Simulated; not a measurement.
# BrH3OSi: the cost of one run

Computed with the Python package of the program. Level of theory: r2SCAN0/cc-pVDZ.

**1. The system**

Bond lengths: O1–Si2 1.612 Å, Si2–Br3 2.198 Å, O1–H4 0.947 Å, Si2–H5 1.479 Å, Si2–H6 1.474 Å. Angles: O1–Si2–Br3 104.9°, O1–Si2–H5 111.4°, O1–Si2–H6 109.1°, Br3–Si2–H5 109.5°, Br3–Si2–H6 111.0°, H5–Si2–H6 110.8°, Si2–O1–H4 114.4°.

The script holds or builds the structure itself.

**2. The code**

bde_brh3osi.py

```python
"""Cost of removing each kind of hydrogen from BrH3OSi, fragments frozen."""

import dft
from ase import Atoms


def single_point(molecule, charge=0, unpaired=0):
    calc = molecule.calculation().basis(gaussian="cc-pVDZ").functional("R2SCAN0")
    if charge:
        calc = calc.charge(charge)
    if unpaired:
        calc = calc.spin("collinear", total=unpaired)
    report = calc.run(threads=1).report
    if report["published_state_doubts"]:
        print("  doubts:", report["published_state_doubts"])
    return report["free_energy_ev"]

def without(molecule, index):
    rest = dft.Crystal.molecule()
    for i, site in enumerate(molecule.cartesian_sites):
        if i != index:
            rest = rest.atom(site.symbol, site.position_ang)
    return rest

atoms = Atoms(["O", "Si", "Br", "H", "H", "H"], positions=[
    (-1.2901, -0.1065, -0.0927),
    (0.2449, 0.2056, 0.2872),
    (1.4314, -0.9072, -1.1911),
    (-1.4014, -0.6254, -0.8773),
    (0.5447, 1.649, 0.1742),
    (0.5125, -0.2795, 1.6536),
])
brh3osi = dft.Crystal.molecule_from_ase(atoms)

whole = single_point(brh3osi, 0)
hydrogen = single_point(dft.Crystal.molecule().atom("H", (0, 0, 0)), 0, 1)
print(f"E(molecule) = {whole:.5f} eV, E(H) = {hydrogen:.5f} eV")
for index in [3, 5]:
    radical = single_point(without(brh3osi, index), 0, 1)
    print(f"H{index}: homolysis {96.485332 * (radical + hydrogen - whole):.1f} kJ/mol")
```

**3. The run**

Launch:

```console
$ python bde_brh3osi.py
```

What time and memory should one allow on 1 thread of Arm Neoverse V2, shared host?

About 33 s, with a peak of 0.33 GiB.
